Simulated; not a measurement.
**SiNH4 (SMILES [NH][SiH3]): UB2PLYP/STO-3G**

Aim: the electronic atomisation energy of SiNH4 at UB2PLYP/STO-3G, from 4 runs. 

The results are computed with an electronic-structure code.

46 further runs of the same task are left out: 46 set aside as unsound or not needed.

## 1. Starting point

The species is SiNH4 (6 atoms), meant as a doublet with charge 0. SMILES: `[NH][SiH3]`. Geometry: relaxed at PBE0-D4/def2-TZVP.

Bond lengths: N1–Si2 1.753 Å, N1–H3 1.023 Å, Si2–H4 1.491 Å, Si2–H5 1.491 Å, Si2–H6 1.481 Å. Angles: N1–Si2–H4 110.8°, N1–Si2–H5 109.1°, N1–Si2–H6 109.3°, Si2–N1–H3 111.9°, H4–Si2–H5 108.6°, H4–Si2–H6 109.5°, H5–Si2–H6 109.5°.

## 2. The energy at UB2PLYP/STO-3G

in.yaml

```yaml
crystal:
  periodic: [false, false, false]
  atoms:
    - symbol: N
      position_ang: [0.592100, -0.835200, 0.909500]
    - symbol: Si
      position_ang: [-0.203700, 0.347600, -0.110000]
    - symbol: H
      position_ang: [0.922800, -1.640700, 0.372700]
    - symbol: H
      position_ang: [-1.310600, -0.282300, -0.885500]
    - symbol: H
      position_ang: [0.789500, 0.911800, -1.068900]
    - symbol: H
      position_ang: [-0.748100, 1.434800, 0.736200]
basis:
  gaussian:
    orbitals: STO-3G
magnetization:
  spin_polarized: true
  initial_magnetization: 1
accuracy: high
correlation:
  frozen_orbitals: {H: 0, "N": 1, Si: 5}
hamiltonian:
  xc: {name: B2PLYP}
```

On the command line:

```console
$ dft run in.yaml --threads 1 --pin off --max-ram 2610MiB --events-out events.jsonl --progress --plain --runs-dir runs
```

The log of the run:

```text
Warning: RAYON_NUM_THREADS=1 ignored (pool sized by the plan → 1); use --threads N
Functional definition: B2PLYP
  name "B2PLYP"
  parameter a = 0.53
  parameter c = 0.27
  exchange = (1 - a)*b88_x + a*exact_x
  correlation = (1 - c)*lyp_c + c*(mp2_os + mp2_ss)
314 factors; integrals over basis functions are off by at most 1.1e-8 eV
mean field evaluation 1: about -9311.2182 eV, gradient 1.2e1 eV
mean field evaluation 2: about -9311.2028 eV, gradient 1.2e1 eV
mean field evaluation 4: about -9312.4171 eV, gradient 6.3e-1 eV
mean field evaluation 8: about -9312.4239 eV, gradient 1.7e-2 eV
mean field evaluation 16: about -9312.4239 eV, gradient 4.1e-5 eV
mean field -9312.42394210 eV, -342.2252676845 hartree, gradient 3.2e-8 eV, S^2 0.754257; 0 other end points of the search recorded, 0 dependent functions left out
6 core orbitals not correlated: weight in the atoms' cores, before any rotation towards them, 1.000 or more for the frozen orbitals, at most 0.000 for the correlated occupied ones
reference -9312.42395908 eV, -342.2252683086 hartree; 7, 6 occupied and 5, 6 virtual orbitals, 314 factors
second order -2.42646663 eV of doubles, -0.00000000 eV of singles
Total energy: -9313.07910507 eV, -342.2493444797 hartree
```

Wall time 2.2 s (1 thread of Arm Neoverse V1, shared host); peak memory 0.13 GiB.

## 3. The H atom, same level

job.yaml

```yaml
basis:
  gaussian:
    orbitals: STO-3G
crystal:
  periodic: [false, false, false]
  atoms:
    - symbol: H
      position_ang: [0.000000, 0.000000, 0.000000]
magnetization:
  spin_polarized: true
  initial_magnetization: 1
hamiltonian:
  xc: {name: B2PLYP}
correlation:
  frozen_orbitals: {H: 0}
accuracy: high
```

Run the same way, it converges to -0.46478 Eh (log not shown).

## 4. The N atom

in.yaml

```yaml
crystal:
  periodic: [false, false, false]
  atoms:
    - {symbol: N, position_ang: [0.000000, 0.000000, 0.000000]}
basis:
  gaussian:
    orbitals: STO-3G
magnetization:
  spin_polarized: true
  initial_magnetization: 3
hamiltonian:
  xc: {name: B2PLYP}
correlation:
  frozen_orbitals: {"N": 1}
accuracy: high
```

On the command line:

```console
$ dft run in.yaml --threads 1 --pin off --max-ram 2610MiB --events-out events.jsonl --progress --plain --runs-dir runs
```

The log of the run:

```text
Warning: RAYON_NUM_THREADS=1 ignored (pool sized by the plan → 1); use --threads N
[... 6 set-up lines as earlier in the session ...]
15 factors; integrals over basis functions are off by at most 1.1e-9 eV
mean field evaluation 1: about -1464.9416 eV, gradient 1.3e-9 eV
mean field evaluation 2: about -1464.9416 eV, gradient 5.1e-10 eV
mean field -1464.94160857 eV, -53.8356111419 hartree, gradient 0.0e0 eV, S^2 3.750000; 0 other end points of the search recorded, 0 dependent functions left out
1 core orbitals not correlated: weight in the atoms' cores, before any rotation towards them, 1.000 or more for the frozen orbitals, at most 0.000 for the correlated occupied ones
reference -1464.94161750 eV, -53.8356114700 hartree; 4, 1 occupied and 0, 3 virtual orbitals, 15 factors
second order 0.00000000 eV of doubles, 0.00000000 eV of singles
Total energy: -1464.94161750 eV, -53.8356114700 hartree
```

Wall time 0.18 s (1 thread of Arm Neoverse V1, shared host).

## 5. The Si atom, same level

molecule.yaml

```yaml
basis:
  gaussian: {orbitals: STO-3G}
crystal:
  periodic: [false, false, false]
  atoms:
    - {symbol: Si, position_ang: [0.000000, 0.000000, 0.000000]}
hamiltonian: {xc: {name: B2PLYP}}
correlation: {frozen_orbitals: {Si: 5}}
magnetization: {spin_polarized: true, initial_magnetization: 2}
accuracy: high
```

Run the same way, it converges to -285.81514 Eh (log not shown).

## 6. Results

At UB2PLYP/STO-3G, 6 core orbitals frozen:

| quantity | value |
| --- | --- |
| molecule: total energy | -342.24934 Eh |
| molecule: ⟨S²⟩ | 0.754 |
| H atom: total energy | -0.46478 Eh |
| H atom: ⟨S²⟩ | 0.750 |
| N atom: total energy | -53.83561 Eh |
| N atom: ⟨S²⟩ | 3.750 |
| Si atom: total energy | -285.81514 Eh |
| Si atom: ⟨S²⟩ | 2.000 |
| electronic atomisation energy | 20.122 eV |

Taking the molecule apart into free atoms costs 20.12 eV (1942 kJ/mol), before zero-point energy and without spin-orbit coupling. In a minimal basis such a difference can be off by several eV, whatever the method.
